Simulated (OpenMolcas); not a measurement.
# A workflow on C2H5BN (SMILES B[N]C=C), part 2 of 3

OpenMolcas 26.06.

**5. The energy along one coordinate at SC-NEVPT2(3,3)/ANO-R1 (sfX2C, RICD fitting, pt2 variant SC-NEVPT2) (run 4)**

step4.inp

```
* C2H5BN NEVPT2
>>> COPY $CurrDir/step2.RasOrb $Project.RasOrb
>>> ForEach K in (1, 2, 3, 4, 5, 6, 7, 8, 9)
&GATEWAY
Coord = $CurrDir/point$K.xyz
Basis = ANO-R1
Group = NoSym
RICD
&SEWARD
&RASSCF
FileOrb = $Project.RasOrb
Spin = 2
Nactel = 3 0 0
Inactive = 13
Ras2 = 3
OrbListing = Nothing
OrbAppear = Compact
&CASPT2
SC-NEVPT2
Frozen = 4
>>> EndDo
```

Command:

```sh
$ export MOLCAS_MEM=1860
$ pymolcas step4.inp > step4.log
```

The log of the run:

```text
--- Start Module: gateway ---

                                              &GATEWAY

                       available to each process: 1.9 GB of memory, 1 thread

++    Symmetry information:
      ---------------------

                    Character Table for C1

                             E
                    a        1  x, y, xy, Rz, z, xz, Ry, yz, Rx, I
--

++    Basis set information:
      ----------------------

      Basis set label: B.ANO-R...3S2P1D.

      Electronic valence basis set:
      ------------------
      Associated Effective Charge   5.000000 au
      Associated Actual Charge      5.000000 au
      Nuclear Model: Finite nucleus - Gaussian distribution
        Gaussian exponent, Xi/bohr**(-2):  7.11787E+08

      Shell  nPrim  nBasis  Cartesian Spherical Contaminant
         s      12       3        X
         p       7       2        X
         d       3       1                 X

      Basis set label: N.ANO-R...3S2P1D.

      Electronic valence basis set:
      ------------------
      Associated Effective Charge   7.000000 au
      Associated Actual Charge      7.000000 au
      Nuclear Model: Finite nucleus - Gaussian distribution
        Gaussian exponent, Xi/bohr**(-2):  6.28656E+08

      Shell  nPrim  nBasis  Cartesian Spherical Contaminant
         s      13       3        X
         p       8       2        X
         d       4       1                 X

      Basis set label: C.ANO-R...3S2P1D.

      Electronic valence basis set:
      ------------------
      Associated Effective Charge   6.000000 au
      Associated Actual Charge      6.000000 au
      Nuclear Model: Finite nucleus - Gaussian distribution
        Gaussian exponent, Xi/bohr**(-2):  6.80775E+08

      Shell  nPrim  nBasis  Cartesian Spherical Contaminant
         s      12       3        X
         p       7       2        X
         d       3       1                 X

      Basis set label: H.ANO-R...2S1P.

      Electronic valence basis set:
      ------------------
      Associated Effective Charge   1.000000 au
      Associated Actual Charge      1.000000 au
      Nuclear Model: Finite nucleus - Gaussian distribution
        Gaussian exponent, Xi/bohr**(-2):  2.12482E+09

      Shell  nPrim  nBasis  Cartesian Spherical Contaminant
         s       7       2        X
         p       4       1        X
--

++    Molecular structure info:
      -------------------------

                    ************************************************
                    **** Cartesian Coordinates / bohr, angstrom ****
                    ************************************************

     Center  Label                x              y              z                     x              y              z
        1      B1              -1.774630       3.021836      -0.257269             -0.939094       1.599087      -0.136141
        2      N2              -1.059936       0.589570      -0.249332             -0.560894       0.311987      -0.131941
        3      C3              -0.379257      -1.738762      -0.241584             -0.200694      -0.920113      -0.127841
[... 5 lines of this table left out ...]
        9      H9               3.497705      -1.181481       0.843874              1.850906      -0.625213       0.446559

                    ***************************************
                    *    InterNuclear Distances / bohr    *
                    ***************************************

               1 B1            2 N2            3 C3            4 C4            5 H5            6 H6
    1 B1       0.000000
    2 N2       2.535108        0.000000
    3 C3       4.960908        2.425801        0.000000
    4 C4       6.782662        4.458043        2.630304        0.000000
[... 4 lines of this table left out ...]
    9 H9       6.832124        5.010371        4.064433        2.045704        8.006798        8.008374

               7 H7            8 H8            9 H9
    7 H7       0.000000
    8 H8       4.548734        0.000000
    9 H9       5.673764        3.527929        0.000000

                    *******************************************
                    *    InterNuclear Distances / angstrom    *
                    *******************************************

               1 B1            2 N2            3 C3            4 C4            5 H5            6 H6
    1 B1       0.000000
    2 N2       1.341521        0.000000
    3 C3       2.625199        1.283679        0.000000
    4 C4       3.589230        2.359095        1.391897        0.000000
[... 4 lines of this table left out ...]
    9 H9       3.615405        2.651374        2.150805        1.082540        4.237015        4.237849

               7 H7            8 H8            9 H9
    7 H7       0.000000
    8 H8       2.407086        0.000000
    9 H9       3.002426        1.866900        0.000000

[... 151 lines left out ...]
                                         RASSCF iterations: Energy and convergence statistics
[... 22 lines left out ...]
      conf/sym  111     Coeff  Weight
[... 24 lines left out ...]
      Final state energy(ies):
[... 100 lines left out ...]
      Spin density orbitals for root   1 are written to the SPDORB.1 file
[... 93 lines left out ...]
      Reference energy:        -157.8467138818
[... 16 lines left out ...]
      Total energy:            -158.3452736992
[... 308 lines left out ...]
      Convergence after 10 iterations
[... 16 lines left out ...]
      Natural orbitals and occupation numbers for root  1
[... 23 lines left out ...]
::    RASSCF root number  1 Total energy:   -157.85735416
[... 109 lines left out ...]
 ###    WARNING: User changed nr of frozen orbitals.                         ###
[... 84 lines left out ...]
      Total energy:            -158.3581181804
[... 15 lines left out ...]
      Reference weight:           0.84768
[... 314 lines left out ...]
      Note: transformation to natural orbitals
[... 12 lines left out ...]
      *                                                    Final results                                                     *
[... 20 lines left out ...]
      Von Neumann Entropy (Root   1) =  0.59483
[... 154 lines left out ...]
      Imaginary shift                            0.00
[... 40 lines left out ...]
      Reference weight:           0.84326
[... 27 lines left out ...]
::    SC-NEVPT2 Root  1     Total energy:   -158.35139207
[... 303 lines left out ...]
      printout of CI-coefficients larger than  0.05 for root  1
[... 12 lines left out ...]
++    Final optimization conditions:
[... 46 lines left out ...]
      Dipole Moment (debye):
[... 143 lines left out ...]
 Compute H0 matrices for state    1
[... 29 lines left out ...]
  FINAL SC-NEVPT2 RESULT:
[... 235 lines left out ...]
      Nuclear repulsion energy =   95.51603159
[... 89 lines left out ...]
      energy=    -157.797674
[... 15 lines left out ...]
      RASSCF energy for state  1                   -157.79767414
[... 109 lines left out ...]
      Natural orbitals for root   1 are written to the RASORB.1 file
[... 92 lines left out ...]
  FINAL PC-NEVPT2 RESULT:
[... 15 lines left out ...]
      Reference energy:        -157.7976741436
[... 299 lines left out ...]
                                         RASSCF iterations: Energy and convergence statistics
[... 22 lines left out ...]
      conf/sym  111     Coeff  Weight
[... 24 lines left out ...]
      Final state energy(ies):
[... 100 lines left out ...]
      Spin density orbitals for root   1 are written to the SPDORB.1 file
[... 93 lines left out ...]
      Reference energy:        -157.7593771634
[... 16 lines left out ...]
      Total energy:            -158.2593966466
[... 306 lines left out ...]
      Convergence after 12 iterations
[... 16 lines left out ...]
      Natural orbitals and occupation numbers for root  1
[... 23 lines left out ...]
::    RASSCF root number  1 Total energy:   -157.72786589
[... 109 lines left out ...]
 ###    WARNING: User changed nr of frozen orbitals.                         ###
[... 84 lines left out ...]
      Total energy:            -158.2280304740
[... 15 lines left out ...]
      Reference weight:           0.84018
[... 312 lines left out ...]
      Note: transformation to natural orbitals
[... 14 lines left out ...]
      *                                                    Final results                                                     *
[... 20 lines left out ...]
      Von Neumann Entropy (Root   1) =  1.33952
[... 154 lines left out ...]
      Imaginary shift                            0.00
[... 40 lines left out ...]
      Reference weight:           0.83976
[... 27 lines left out ...]
::    SC-NEVPT2 Root  1     Total energy:   -158.20557288
[... 301 lines left out ...]
      printout of CI-coefficients larger than  0.05 for root  1
[... 14 lines left out ...]
++    Final optimization conditions:
[... 46 lines left out ...]
      Dipole Moment (debye):
[... 11 lines left out ...]
      Mulliken spin population analysis for root number:  1
      ---------------------------------------------------

++    Molecular charges:
      ------------------

      Mulliken spin population per centre
      ---------------------------

                B1      N2      C3      C4      H5      H6      H7      H8      H9
      Total    0.0383  0.1644  0.4236  0.6439  0.0069  0.0069 -0.3114  0.0100  0.0174

      Total electronic spin=    1.000000
--

      LoProp population analysis for root number:  1
      -----------------------------------------------

++    LoProp analysis:
      ----------------

++    Static properties:
      ------------------

      LoProp Charges per center

                   B1       N2       C3       C4       H5       H6       H7       H8       H9
      Nuclear      5.0000   7.0000   6.0000   6.0000   1.0000   1.0000   1.0000   1.0000   1.0000
      Electronic  -5.2601  -7.1420  -5.8878  -6.4652  -0.8930  -0.8930  -1.0102  -0.7238  -0.7249

      Total       -0.2601  -0.1420   0.1122  -0.4652   0.1070   0.1070  -0.0102   0.2762   0.2751
--

      Natural Bond Order analysis for root number:  1

++    Natural Bond Order analysis
      ---------------------------
      Based on LoProp computed density
      -------------------------------------------------------------------------------------
      Atom A       Atom B       Bond Order | Atom A       Atom B       Bond Order
        B1           H5             0.790  |   C4           H8             0.779
        B1           H6             0.784  |   C4           H9             0.776
      -------------------------------------------------------------------------------------
      NBO located      6.257 electrons involved in    4 bonds.
      NBO located      0.981 non-bonded electrons on atom B1
      NBO located      0.997 non-bonded electrons on atom N2
      NBO located      0.955 non-bonded electrons on atom N2
      NBO located      0.997 non-bonded electrons on atom C3
      NBO located      0.985 non-bonded electrons on atom C4
      The remaining    6.207 electrons are to be considered as diffuse
--

--

      Average orbitals are written to the RASORB file
      Natural orbitals for root   1 are written to the RASORB.1 file
      Spin density orbitals for root   1 are written to the SPDORB.1 file

--- Stop Module: rasscf /rc=_RC_ALL_IS_WELL_ ---
--- Module rasscf spent 3 seconds ---

--- Start Module: caspt2 ---

                                              &CASPT2

                       available to each process: 1.9 GB of memory, 1 thread

 ###############################################################################
 ###    WARNING: User changed nr of frozen orbitals.                         ###
 ###############################################################################

++    Wave function specifications:
      -----------------------------

      Number of closed shell electrons          18
      Number of electrons in active shells       3
      Max number of holes in RAS1 space          0
      Max number of electrons in RAS3 space      0
      Number of inactive orbitals                9
      Number of active orbitals                  3
      Number of secondary orbitals              65
      Spin quantum number                      0.5
      State symmetry                             1
      Number of CSFs                             8
      Number of CASSCF root(s) available         1
      NEVPT2 state passed to geometry opt.       1
      A file JOBMIX will be created
      This is a CASSCF or RASSCF reference function
--

++    Orbital specifications:
      -----------------------

      Symmetry species                           1
                                                 a
      Frozen orbitals                            4
      Inactive orbitals                          9
      Active orbitals                            3
      Secondary orbitals                        65
      Deleted orbitals                           0
      Number of basis functions                 81
--

++    NEVPT2 specifications:
      ----------------------

      Type of calculation                        SS-NEVPT2
      Internal contraction for energies          partially and strongly contracted
                                                 (PC-NEVPT2 and SC-NEVPT2)
      Denominator threshold for SC-NEVPT2        1.00E-09
      Fock operator                              state-specific
      0th-order Hamiltonian                      DYALL
      IPEA shift                                 0.00
      Real shift                                 0.00
      Imaginary shift                            0.00
      The input orbitals will be transformed to quasi-canonical
--

--------------------------------------------------------------------------------
 Estimated memory requirements:
  POLY3 :                   250248
  RHS:                      466766
  SIGMA :                   481660
  PRPCTL:                        0
 Available workspace:    232485122

++ NEVPT2 computation for group   1

********************************************************************************
 Multi-State initialization phase begins for group   1
--------------------------------------------------------------------------------
********************************************************************************
 Compute H0 matrices for state    1
--------------------------------------------------------------------------------
--------------------------------------------------------------------------------
 H0 matrices have been computed.

********************************************************************************
  NEVPT2 EQUATION SOLUTION
--------------------------------------------------------------------------------

  Total nr of NEVPT2 parameters:
   Before reduction:      333291
   After  reduction:      324219

 Variance of |WF0>:       1.5894303835
-----------------------------------------------------------------------------------------------------------------------------

  FINAL PC-NEVPT2 RESULT:

      Reference energy:        -157.6992325613
      E2 (Non-variational):      -0.4964266666
      E2 (Variational):          -0.4964266666
      Total energy:            -158.1956592279
      Residual norm:              0.0000000000
      Reference weight:           0.84105

      Contributions to the PC-NEVPT2 correlation energy
      Active & Virtual Only:         -0.0018069850
      One Inactive Excited:          -0.1003965979
      Two Inactive Excited:          -0.3942230837

  FINAL SC-NEVPT2 RESULT:

      Reference energy:        -157.6992325613
      E2 (Non-variational):      -0.4963673963
      E2 (Variational):          -0.4963673963
      Total energy:            -158.1955999577
      Residual norm:              0.0000000000
      Reference weight:           0.84119

      Contributions to the SC-NEVPT2 correlation energy
      Active & Virtual only:         -0.0018064889
      One Inactive Excited:          -0.1003401660
      Two Inactive Excited:          -0.3942207414

   (Skip denominator check etc. with SC-NEVPT2 wavefunction)

   (Skipping property calculation,
    use PROP keyword to activate)
--

  Total SC-NEVPT2 energies:
::    SC-NEVPT2 Root  1     Total energy:   -158.19559996

  A NEW JOBIPH FILE NAMED 'JOBMIX' IS PREPARED.
********************************************************************************
--- Stop Module: caspt2 /rc=_RC_ALL_IS_WELL_ ---

>>> END FOREACH

.##################.
.# Happy landing! #.
.##################.

    Timing: Wall=64.78 User=58.25 System=5.63
```

Run time: 65 s. Hardware: 1 thread of Intel Xeon Platinum 8259CL at 2.50GHz (Skylake/Cascade Lake), shared host; peak memory 0.085 GiB.

The scan, from its lowest point:

| H7–C3 (Å) | energy (kJ/mol) |
| --- | --- |
| 0.984 | 28.3 |
| 1.093 | 0.0 |
| 1.203 | 12.2 |
| 1.367 | 65.4 |
| 1.585 | 154.1 |
| 1.859 | 253.7 |
| 2.187 | 337.2 |
| 2.624 | 395.0 |
| 3.280 | 421.2 |

[end of part 2 of 3]
